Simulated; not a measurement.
# Zn2SiN3: one candidate of a structure search, part 3 of 3

Where does this trial cell of Zn2SiN3 go when cell and atoms are let free?

DFT PBE, scalar-relativistic, plane waves, PAW.

### 6 Spin check on a coarse mesh

The input, input.yaml:

```yaml
crystal:
  lattice:
    - [3.9754465393, 0.0, 0.0]
    - [-1.9877232696, 3.4428376944, 0.0]
    - [0.0, 0.0, 7.3756360488]
  atoms:
    - { symbol: Zn, position: [0.0, 0.0, 0.6702709241] }
    - { symbol: Zn, position: [0.0, 0.0, 0.3297290759] }
    - { symbol: Si, position: [0.0, 0.0, 0.0] }
    - { symbol: "N", position: [0.5, 0.0, 0.0], spin: 1.0 }
    - { symbol: "N", position: [0.0, 0.5, 0.0], spin: 1.0 }
    - { symbol: "N", position: [0.5, 0.5, 0.0], spin: 1.0 }
basis:
  ecutwfc: 420
kpoints:
  mp_grid: { grid: [6, 6, 4] }
hamiltonian:
  xc: pbe
scf:
  occupations: { method: gaussian, width: 0.1 }
  lower_state_search: "off"
output:
  forces: true
  stress: true
  eigenvalues: true
  populations: true
magnetization:
  spin_polarized: true
```

The run is started by

```bash
$ dft run input.yaml --threads 1 --pin off --max-ram 2560MiB --backend cpu --events-out ev --progress --plain --runs-dir out
```

Output (excerpt; [...] marks lines left out):

```text
[...]
SCF converged after 23 iterations
Magnetization: 0.1868 μB (21.5934 up, 21.4066 down)
Absolute magnetization: 0.1944 μB (∫|ρ↑−ρ↓|, with the PAW one-centre terms)
Spin contamination: 0.0071 ħ² per cell (⟨S²⟩ above its minimum at these occupations)
[...]
        0.000000       0.247145       0.000000
       -0.000000       0.000000      -0.014971
  P = ⅓ Tr σ = 0.1598 GPa (1.598 kbar)
--- Band table (eV; the first three rows and the last of 42) ---
[...]
--- Löwdin populations: 6 sites ---
  site symbol       q [e]    m [muB]
     0     Zn     11.4544     0.0098
     1     Zn     11.4544     0.0098
     2     Si      3.2584    -0.0070
     3      N      5.4273     0.0592
     4      N      5.4273     0.0592
     5      N      5.4273     0.0592
  spilling = 0.012811 (of n_electrons = 43.000000)
```

Run time: 22 s. Hardware: 1 thread of Arm Neoverse V1, shared host; peak memory 0.41 GiB.

By site:

```
atom  moment in the atom's sphere (μB)  Löwdin electrons
 Zn1                              0.00             11.45
 Zn2                              0.00             11.45
 Si3                              0.00              3.26
  N4                              0.05              5.43
  N5                              0.05              5.43
  N6                              0.05              5.43
```

The Löwdin counts miss 0.55 of the 43 electrons, which the atomic orbitals do not span, so they are no charges.

The same cell is solved with trial moments on N. The largest site moment that stays is 0.05 μB and the cell's total 0.19 μB. The workflow keeps spin only above 0.25 μB on a site, so the next run goes without spin.

### 7 Relaxation on the finer mesh

The end of the coarse run is made exact in the group found at a tolerance of 0.06 Å and reduced to its primitive cell.

The input, input.yaml:

```yaml
crystal:
  lattice:
    - [3.9754465393, 0.0, 0.0]
    - [-1.9877232696, 3.4428376944, 0.0]
    - [0.0, 0.0, 7.3756360488]
  atoms:
    - { symbol: Zn, position: [0.0, 0.0, 0.6702709241] }
    - { symbol: Zn, position: [0.0, 0.0, 0.3297290759] }
    - { symbol: Si, position: [0.0, 0.0, 0.0] }
    - { symbol: "N", position: [0.5, 0.0, 0.0] }
    - { symbol: "N", position: [0.0, 0.5, 0.0] }
    - { symbol: "N", position: [0.5, 0.5, 0.0] }
basis:
  ecutwfc: 420
kpoints:
  mp_grid: { grid: [12, 12, 6] }
hamiltonian:
  xc: pbe
scf:
  occupations: { method: gaussian, width: 0.1 }
output:
  forces: true
  stress: true
  eigenvalues: true
relax:
  adjacent_minimum: "off"
  f_tol: 0.01
  max_steps: 80
  cell: { stress_tol: 0.05 }
```

The run is started by

```bash
$ dft run input.yaml --threads 1 --pin off --max-ram 2560MiB --backend cpu --events-out ev --progress --plain --runs-dir out
```

Output:

```text
Warning: RAYON_NUM_THREADS=1 ignored (pool sized by the plan → 1); use --threads N
[... 10 set-up lines as earlier in the session ...]
Crystal: 6 atoms, lattice volume = 100.949 Å³
Basis set: ecut = 420 eV, 1993 PW (Γ), exchange–correlation on 54×54×100 points (8 copies of the dense FFT grid, shifted against one another)
Bands: 28, of which v1, the nominal top of the filled ones, is band 22 counted from 1 (21 counted from 0)
[... 1 set-up line as earlier in the session ...]
Space group: P6/mmm (ITA 191), of the structure as read, at distance tolerance 4.7e-5 Å
k-points: 76 of 864
[... 10 set-up lines as earlier in the session ...]
SCF iter   1: F=—  HF=-8415.343086 eV  |F-HF|=—  |Δ(HF+E_count)|=         —  Δρ=1.31e-2  dr2=4.01e-1  ethr=1.77e-3  ⟨swp⟩=5.4  Hψ=9789  notcnv=0
preconditioner: auto → LDOS  [metal: Δε(μ)=0.012 eV  Ē_g=9.477 eV  σ=0.100 eV  W_gap=0.07  n_scr=22 (ndim 8)  ℏωp=24.2 eV  f_vac=0.076  D(μ)=3.22/eV (n_scr^D=22)  β→1.0]
SCF iter   2: F=—  HF=-8415.291530 eV  |F-HF|=—  |Δ(HF+E_count)|=   5.16e-2  Δρ=5.55e-3  dr2=1.73e-2  ethr=9.32e-4  ⟨swp⟩=3.0  Hψ=4433  notcnv=0  defer=108
SCF iter   3: F=—  HF=-8415.305770 eV  |F-HF|=—  |Δ(HF+E_count)|=   1.42e-2  Δρ=5.73e-3  dr2=2.05e-2  ethr=4.03e-5  ⟨swp⟩=2.0  Hψ=3755  notcnv=0  defer=108
SCF iter   4: F=—  HF=-8415.294860 eV  |F-HF|=—  |Δ(HF+E_count)|=   1.09e-2  Δρ=6.68e-4  dr2=2.87e-4  ethr=4.03e-5  ⟨swp⟩=2.0  Hψ=4038  notcnv=0  defer=60
SCF iter   5: F=—  HF=-8415.294874 eV  |F-HF|=—  |Δ(HF+E_count)|=   1.37e-5  Δρ=7.17e-5  dr2=8.84e-6  ethr=6.68e-7  ⟨swp⟩=2.0  Hψ=3309  notcnv=0  defer=60
SCF iter   6: F=—  HF=-8415.294867 eV  |F-HF|=—  |Δ(HF+E_count)|=   7.25e-6  Δρ=2.73e-5  dr2=1.07e-6  ethr=2.06e-8  ⟨swp⟩=2.1  Hψ=3350  notcnv=0  defer=60
SCF iter   7: F=-8415.294867 eV  HF=-8415.294867 eV  |F-HF|=3.59e-9  |Δ(HF+E_count)|=   1.05e-7  Δρ=5.48e-6  dr2=8.55e-8  ethr=2.33e-10  ⟨swp⟩=7.3  Hψ=10546  notcnv=0
SCF 1 converged in 7 iterations: F = -8415.294867 eV  dr2 = 8.55e-8
relax step   1: F+E_penalty+E_count = -8415.29486667 eV  Δ(F+E_penalty+E_count) = +0.000e0 eV  max|allowed force component| = 1.788e-2 eV/Å  Δτ_max = 0.0000 Å  P = +0.443 GPa  Ω = 100.949 Å³  (7 SCF iters, dr2 threshold 1.00e-7 eV, accepted)
Crystal: 6 atoms, lattice volume = 101.161 Å³
[... 2 set-up lines as earlier in the session ...]
iter 1 solved again at ethr=5.62e-7 eV; its pass at ethr=3.10e-3 eV (dr2=2.42e-4 eV) is discarded
SCF iter   1: F=—  HF=-8415.295482 eV  |F-HF|=—  |Δ(HF+E_count)|=         —  Δρ=2.71e-4  dr2=2.39e-4  ethr=5.62e-7  ⟨swp⟩=2.5  Hψ=10238  notcnv=0
preconditioner: auto → LDOS  [metal: Δε(μ)=0.010 eV  Ē_g=9.361 eV  σ=0.100 eV  W_gap=0.05  n_scr=22 (ndim 8)  ℏωp=24.2 eV  f_vac=0.097  D(μ)=2.52/eV (n_scr^D=22)  β→1.0]
SCF iter   2: F=—  HF=-8415.295428 eV  |F-HF|=—  |Δ(HF+E_count)|=   5.40e-5  Δρ=1.83e-4  dr2=5.41e-5  ethr=5.56e-7  ⟨swp⟩=2.0  Hψ=3518  notcnv=0
SCF iter   3: F=—  HF=-8415.295416 eV  |F-HF|=—  |Δ(HF+E_count)|=   1.21e-5  Δρ=8.10e-5  dr2=8.00e-6  ethr=1.26e-7  ⟨swp⟩=2.0  Hψ=3442  notcnv=0
SCF iter   4: F=—  HF=-8415.295413 eV  |F-HF|=—  |Δ(HF+E_count)|=   2.43e-6  Δρ=3.48e-5  dr2=1.11e-6  ethr=1.86e-8  ⟨swp⟩=2.0  Hψ=3361  notcnv=0
SCF iter   5: F=-8415.295413 eV  HF=-8415.295413 eV  |F-HF|=8.51e-10  |Δ(HF+E_count)|=   4.05e-7  Δρ=6.92e-6  dr2=4.44e-8  ethr=1.40e-9  ⟨swp⟩=5.1  Hψ=8576  notcnv=0
SCF 2 converged in 5 iterations: F = -8415.295413 eV  dr2 = 4.44e-8
relax step   2: F+E_penalty+E_count = -8415.29541285 eV  Δ(F+E_penalty+E_count) = -5.462e-4 eV  max|allowed force component| = 9.966e-3 eV/Å  Δτ_max = 0.0009 Å  P = +0.273 GPa  Ω = 101.161 Å³  energy of the carried Pulay correction = -3.564e-4 eV  (5 SCF iters, dr2 threshold 6.00e-7 eV, accepted)
Crystal: 6 atoms, lattice volume = 101.489 Å³
iter 1 solved again at ethr=2.25e-6 eV; its pass at ethr=3.10e-3 eV (dr2=9.66e-4 eV) is discarded
SCF iter   1: F=—  HF=-8415.295878 eV  |F-HF|=—  |Δ(HF+E_count)|=         —  Δρ=5.96e-4  dr2=9.67e-4  ethr=2.25e-6  ⟨swp⟩=2.3  Hψ=10394  notcnv=0
preconditioner: auto → LDOS  [metal: Δε(μ)=0.003 eV  Ē_g=9.339 eV  σ=0.100 eV  W_gap=0.02  n_scr=22 (ndim 8)  ℏωp=24.2 eV  f_vac=0.100  D(μ)=2.54/eV (n_scr^D=22)  β→1.0]
SCF iter   2: F=—  HF=-8415.295693 eV  |F-HF|=—  |Δ(HF+E_count)|=   1.85e-4  Δρ=3.97e-4  dr2=2.31e-4  ethr=2.25e-6  ⟨swp⟩=2.0  Hψ=3536  notcnv=0
SCF iter   3: F=—  HF=-8415.295642 eV  |F-HF|=—  |Δ(HF+E_count)|=   5.14e-5  Δρ=2.04e-4  dr2=4.17e-5  ethr=5.38e-7  ⟨swp⟩=2.0  Hψ=3459  notcnv=0
SCF iter   4: F=—  HF=-8415.295626 eV  |F-HF|=—  |Δ(HF+E_count)|=   1.53e-5  Δρ=5.66e-5  dr2=4.31e-6  ethr=9.70e-8  ⟨swp⟩=2.0  Hψ=3321  notcnv=0
SCF iter   5: F=-8415.295625 eV  HF=-8415.295625 eV  |F-HF|=3.43e-9  |Δ(HF+E_count)|=   1.23e-6  Δρ=1.31e-5  dr2=1.89e-7  ethr=1.23e-9  ⟨swp⟩=3.4  Hψ=9114  notcnv=0
SCF 3 converged in 5 iterations: F = -8415.295625 eV  dr2 = 1.89e-7
relax step   3: F+E_penalty+E_count = -8415.29562506 eV  Δ(F+E_penalty+E_count) = -2.122e-4 eV  max|allowed force component| = 6.949e-3 eV/Å  Δτ_max = 0.0014 Å  P = -0.014 GPa  Ω = 101.489 Å³  energy of the carried Pulay correction = -9.073e-4 eV  (5 SCF iters, dr2 threshold 5.29e-7 eV, accepted)
Crystal: 6 atoms, lattice volume = 101.468 Å³
iter 1 solved again at ethr=9.59e-9 eV; its pass at ethr=3.10e-3 eV (dr2=4.13e-6 eV) is discarded
SCF iter   1: F=—  HF=-8415.295679 eV  |F-HF|=—  |Δ(HF+E_count)|=         —  Δρ=6.37e-5  dr2=4.37e-6  ethr=9.59e-9  ⟨swp⟩=2.0  Hψ=10414  notcnv=0
preconditioner: auto → LDOS  [metal: Δε(μ)=0.016 eV  Ē_g=9.344 eV  σ=0.100 eV  W_gap=0.09  n_scr=22 (ndim 8)  ℏωp=24.2 eV  f_vac=0.101  D(μ)=2.54/eV (n_scr^D=22)  β→1.0]
SCF iter   2: F=—  HF=-8415.295677 eV  |F-HF|=—  |Δ(HF+E_count)|=   2.37e-6  Δρ=3.88e-5  dr2=9.64e-7  ethr=9.59e-9  ⟨swp⟩=2.0  Hψ=3615  notcnv=0
SCF iter   3: F=—  HF=-8415.295677 eV  |F-HF|=—  |Δ(HF+E_count)|=   2.10e-8  Δρ=3.62e-5  dr2=7.99e-7  ethr=2.24e-9  ⟨swp⟩=2.0  Hψ=3470  notcnv=0
SCF iter   4: F=—  HF=-8415.295677 eV  |F-HF|=—  |Δ(HF+E_count)|=   3.48e-7  Δρ=1.42e-5  dr2=1.23e-7  ethr=1.86e-9  ⟨swp⟩=2.0  Hψ=2925  notcnv=0
SCF iter   5: F=-8415.295676 eV  HF=-8415.295676 eV  |F-HF|=1.24e-8  |Δ(HF+E_count)|=   5.77e-8  Δρ=3.30e-6  dr2=7.67e-9  ethr=1.90e-11  ⟨swp⟩=3.8  Hψ=9044  notcnv=0
SCF 4 converged in 5 iterations: F = -8415.295676 eV  dr2 = 7.67e-9
relax step   4: F+E_penalty+E_count = -8415.29567647 eV  Δ(F+E_penalty+E_count) = -5.141e-5 eV  max|allowed force component| = 4.150e-3 eV/Å  Δτ_max = 0.0004 Å  P = -0.010 GPa  Ω = 101.468 Å³  energy of the carried Pulay correction = -8.706e-4 eV  (5 SCF iters, dr2 threshold 8.15e-9 eV, accepted)
Initial wavefunctions: pseudopotential atomic-orbital guess (no wavefunctions were taken with the density)
iter 1 solved again at ethr=4.17e-7 eV; its pass at ethr=3.10e-3 eV (dr2=1.79e-4 eV) is discarded
SCF iter   1: F=—  HF=-8415.295370 eV  |F-HF|=—  |Δ(HF+E_count)|=         —  Δρ=1.32e-4  dr2=7.41e-7  ethr=4.17e-7  ⟨swp⟩=3.1  Hψ=15867  notcnv=0
preconditioner: auto → LDOS  [metal: Δε(μ)=0.002 eV  Ē_g=9.344 eV  σ=0.100 eV  W_gap=0.01  n_scr=22 (ndim 8)  ℏωp=24.2 eV  f_vac=0.101  D(μ)=2.54/eV (n_scr^D=22)  β→1.0]
SCF iter   2: F=—  HF=-8415.296257 eV  |F-HF|=—  |Δ(HF+E_count)|=   8.87e-4  Δρ=1.43e-5  dr2=3.81e-7  ethr=1.72e-9  ⟨swp⟩=2.4  Hψ=3794  notcnv=0
SCF iter   3: F=—  HF=-8415.296256 eV  |F-HF|=—  |Δ(HF+E_count)|=   9.41e-7  Δρ=1.00e-5  dr2=7.43e-8  ethr=8.85e-10  ⟨swp⟩=2.0  Hψ=3329  notcnv=0
SCF iter   4: F=—  HF=-8415.296256 eV  |F-HF|=—  |Δ(HF+E_count)|=   1.37e-7  Δρ=7.22e-6  dr2=3.31e-8  ethr=1.73e-10  ⟨swp⟩=2.0  Hψ=3357  notcnv=0
SCF iter   5: F=—  HF=-8415.296257 eV  |F-HF|=—  |Δ(HF+E_count)|=   8.64e-7  Δρ=2.91e-6  dr2=5.75e-9  ethr=7.70e-11  ⟨swp⟩=2.1  Hψ=3248  notcnv=0
SCF iter   6: F=—  HF=-8415.296257 eV  |F-HF|=—  |Δ(HF+E_count)|=   1.82e-7  Δρ=6.20e-7  dr2=1.54e-10  ethr=1.34e-11  ⟨swp⟩=2.0  Hψ=3376  notcnv=0
SCF iter   7: F=-8415.296257 eV  HF=-8415.296257 eV  |F-HF|=1.11e-10  |Δ(HF+E_count)|=   5.84e-9  Δρ=8.91e-8  dr2=3.14e-12  ethr=1.00e-12  ⟨swp⟩=4.9  Hψ=7542  notcnv=0
SCF 5 converged in 7 iterations: F = -8415.296257 eV  dr2 = 3.14e-12
relax step   5: F+E_penalty+E_count = -8415.29625677 eV  Δ(F+E_penalty+E_count) = -5.803e-4 eV  max|allowed force component| = 4.171e-3 eV/Å  Δτ_max = 0.0000 Å  P = -0.000 GPa  Ω = 101.468 Å³  stress off target by 4.52e-2 GPa  SCF on the basis re-selected at this cell (its energy is not comparable with the rows above)  (7 SCF iters)
basis re-selected at this cell: Δ(F+E_penalty+E_count) = -5.803e-4 eV, ΔP = +0.010 GPa vs the last step (what re-selecting the basis moved, of the pressure what is left beyond the Pulay correction that the steps carried, after the strain that the cell walked since its last selection, with what the two solves' SCF thresholds leave and, on support functions, any second-order correction that the steps lacked; it is no measure of the basis error at this ecutwfc). This SCF's stress stands 4.52e-2 GPa from its target on what of the cell is left free (relax.cell.stress_tol is 5.00e-2 GPa) and its largest allowed force component is 4.17e-3 eV/Å (relax.f_tol is 1.00e-2 eV/Å): within both
SCF converged after 7 iterations
Free energy (F): -8415.296257 eV
Harris-Foulkes:  -8415.296257 eV  (|F-HF|=1.11e-10)
Internal energy: -8415.283552 eV  (E = F + TS)
E sigma→0 (E₀):  -8415.289904 eV
Entropy (-TS):   -0.012705 eV (-2.118 meV/atom)
Fermi energy:    5.278870 eV
--- Per-component energies (eV) ---
  E_band       = -68.414144
  E_kinetic    = 677.390343
  E_local      = -4900.027211  (includes V_loc(G=0)·N_el)
  E_nonlocal   = 1387.260815
  E_hartree    = 1989.745730
  E_xc         = -504.610946
  E_vxc        = -372.356932  (∫ρ·V_xc dr)
  E_paw        = -4540.581593  (= ΣΔE_a)
  E_vpaw       = -840.172088  (= ΣTr[D̂ρ^β])
  E_aug_tail   = -0.000403  (compensation charges beyond the density's cutoff)
  E_ewald      = -2524.460286
  E_smearing   = -0.012705  (= −TS)
  E_closure    = -0.000000  (closes the sum)
  Σ components = -8415.296257   (vs F -8415.296257, Δ=0.00e0)
--- Forces (eV/Å), atoms counted from 1 ---
  atom   1  Zn    -0.00000000     0.00000000    -0.00417119
  atom   2  Zn     0.00000000    -0.00000000     0.00417119
  atom   3  Si     0.00000000    -0.00000000     0.00000000
  atom   4  N      0.00000000     0.00000000     0.00000000
  atom   5  N     -0.00000000    -0.00000000     0.00000000
  atom   6  N      0.00000000    -0.00000000     0.00000000
  max |Σ_I F_I| component: 9.33e-30 eV/Å
--- Stress (GPa, compression-positive) ---
       -0.023313      -0.000000       0.000000
        0.000000      -0.023313       0.000000
        0.000000       0.000000       0.045160
  P = ⅓ Tr σ = -0.0005 GPa (-0.005 kbar)
--- Band table (eV; the first three rows and the last of 76) ---
  k-point 0: bands = ["-13.6332", "-6.2050", "-6.2050", "-2.7372", "-2.7372", "-2.4671", "-2.3770", "-1.9098", "-1.7816", "-1.7816", "-1.7743", "-1.7743", "-1.7297", "-1.7297", "-1.5956", "-1.5956", "-1.2808", "-0.1071", "2.6033", "4.6721", "5.2776", "5.2776", "7.7613", "9.0367", "9.5250", "10.0191", "10.0191", "11.0302"]
  k-point 1: bands = ["-13.6332", "-6.2049", "-6.2049", "-2.7317", "-2.7317", "-2.4669", "-2.4336", "-1.8665", "-1.8194", "-1.8194", "-1.7838", "-1.7838", "-1.7275", "-1.7275", "-1.5548", "-1.5548", "-1.3282", "0.0817", "2.3693", "4.8449", "5.2776", "5.2776", "7.7613", "8.1563", "10.0207", "10.0207", "10.6206", "10.7709"]
  k-point 2: bands = ["-13.6330", "-6.2049", "-6.2049", "-2.7204", "-2.7204", "-2.5266", "-2.4669", "-1.8836", "-1.8836", "-1.7889", "-1.7878", "-1.7878", "-1.7236", "-1.7236", "-1.4996", "-1.4996", "-1.4138", "0.5557", "1.8250", "5.1982", "5.2771", "5.2771", "7.3506", "7.7619", "10.0281", "10.0281", "10.4772", "10.4772"]
  k-point 75: bands = ["-10.9449", "-10.9449", "-8.8163", "-2.3649", "-1.9685", "-1.9685", "-1.8839", "-1.7675", "-1.7675", "-1.7069", "-1.7069", "-1.6055", "-1.6055", "-0.8709", "0.5118", "0.5118", "1.1477", "2.0423", "2.0423", "3.7828", "4.6557", "5.8915", "5.8915", "6.8423", "6.8423", "7.0901", "8.1014", "8.8211"]
--- Relaxed structure (4 steps of the walk, 4 accepted, 1 SCFs on fresh bases) ---
  F+E_penalty+E_count = -8415.29625677 eV   max|allowed force component| = 4.171e-3 eV/Å   (the final SCF, on the basis selected at the relaxed cell)
  cell:  # Å, volume = 101.4675 Å³
    - [3.9898370950848783, -2.8971914640260817e-11, 1.1171942438719434e-19]
    - [-1.9949185475173485, 3.4553002813194995, -5.585971219289347e-20]
    - [2.072727694154733e-19, 2.440596416194905e-33, 7.360138969328211]
  atoms:
    - { symbol: Zn, position: [9.05614192111323e-21, 7.57157734827265e-32, 0.67053472160258] }
    - { symbol: Zn, position: [-9.05614192111355e-21, -7.572276600646728e-32, 0.32946527839742] }
    - { symbol: Si, position: [1.0029580352506758e-34, 1.048878560805612e-35, -7.349889320134646e-21] }
    - { symbol: N, position: [0.4999999999999999, -8.077935669463161e-28, -7.349889320134646e-21] }
    - { symbol: N, position: [-2.7755575615628914e-17, 0.5, -7.349889320134646e-21] }
    - { symbol: N, position: [0.4999999999999999, 0.5, -7.349889320134645e-21] }
```

Run time: 69 s. Hardware: 1 thread of Arm Neoverse V1, shared host; peak memory 0.47 GiB.

Relaxation path:

| step | energy from step 1 (eV/cell) | largest force component (eV/Å) | pressure (GPa) | volume (Å³) |
| --- | --- | --- | --- | --- |
| 1 | 0.0000 | 0.0179 | 0.44 | 100.95 |
| 2 | -0.0005 | 0.0100 | 0.27 | 101.16 |
| 3 | -0.0008 | 0.0069 | -0.01 | 101.49 |
| 4 | -0.0008 | 0.0042 | -0.01 | 101.47 |
| 5 | -0.0014 | 0.0042 | 0.00 | 101.47 |

Step 1 is the start. Step 5 repeats the geometry before it on a plane-wave basis chosen anew for that cell, so its energy need not be comparable with the rows above.

|  | before | after | change |
| --- | --- | --- | --- |
| a (Å) | 3.975 | 3.990 | +0.4 % |
| b (Å) | 3.975 | 3.990 | +0.4 % |
| c (Å) | 7.376 | 7.360 | -0.2 % |
| volume (Å³/atom) | 16.82 | 16.91 | +0.5 % |
| shortest distance (Å) | 1.988 | 1.995 | +0.4 % |
| space group (0.01 Å) | P6/mmm | P6/mmm | same |

Forces and stress were held to the start's 24 operations: a distortion of lower symmetry was not tested.

### 8 Variant: mixing.algorithm anderson, mixing.beta 0.9

input.yaml, as its differences from that of step 7:

```diff
@@ -20,6 +20,7 @@
   occupations: { method: gaussian, width: 0.1 }
+  mixing: { algorithm: anderson, beta: 0.9 }
 output:
   forces: true
+  eigenvalues: true
   stress: true
-  eigenvalues: true
 relax:
```

The run is started by

```bash
$ dft run input.yaml --threads 1 --pin off --max-ram 2560MiB --backend cpu --events-out ev --progress --plain --runs-dir out
```

Output (excerpt; [...] marks lines left out):

```text
Warning: RAYON_NUM_THREADS=1 ignored (pool sized by the plan → 1); use --threads N
[...]
[... 5 set-up lines as earlier in the session ...]
[...]
Crystal: 6 atoms, lattice volume = 100.949 Å³
[...]
  atoms:
    - { symbol: Zn, position: [8.88719084319755e-21, 7.414993440716438e-32, 0.6705298002052784] }
    - { symbol: Zn, position: [-8.887190843197564e-21, -7.393326328966748e-32, 0.32947019979472153] }
    - { symbol: Si, position: [-4.549334643271015e-36, -6.4146693458979e-35, 2.4499631067115484e-21] }
    - { symbol: N, position: [0.5, -8.077935669463161e-28, 2.4499631067115473e-21] }
    - { symbol: N, position: [-2.7755575615628914e-17, 0.5, 2.4499631067115484e-21] }
    - { symbol: N, position: [0.5, 0.5, 2.4499631067115473e-21] }
```

Run time: 68 s. Hardware: 1 thread of Arm Neoverse V1, shared host; peak memory 0.46 GiB.

```
    run     ending  energy change  pressure (GPa)  gap (eV)  force (eV/Å)  cycles  time
 step 7  converged              0             0.0      0.00          0.00       -  69 s
variant  converged   0.0 meV/atom             0.0      0.00          0.00       -  68 s
```

With the changed mixing the energy agrees within 0.5 meV/atom.

### 9 Outcome

What follows sums up all 3 parts. Changes of volume or cell count from the first structure of part 1.

| quantity | value |
| --- | --- |
| symmetry at the end (tolerance 0.05 Å) | space group P6/mmm (No. 191) |
| conventional cell | a = 3.990 Å, b = 3.990 Å, c = 7.360 Å, α = 90.00°, β = 90.00°, γ = 120.00° |
| volume | 16.91 Å³/atom |
| energy over the elements (uncorrected; H, N, O, F and Cl as molecules) | +1.77 eV/atom |
| gap on the mesh | none (metal) |

**Reading.** The space group P6/mmm (No. 191) is kept, and the volume per atom grows by 25.1 % from the first guess. The formation energy is positive, so the separate elements lie lower. No finished test with a distortion of lower symmetry is shown, so the end may be a saddle point. Some metallic runs here have no spin polarisation while others do; where cell and settings agree, the difference is what magnetism gains. Other magnetic orders were not searched.
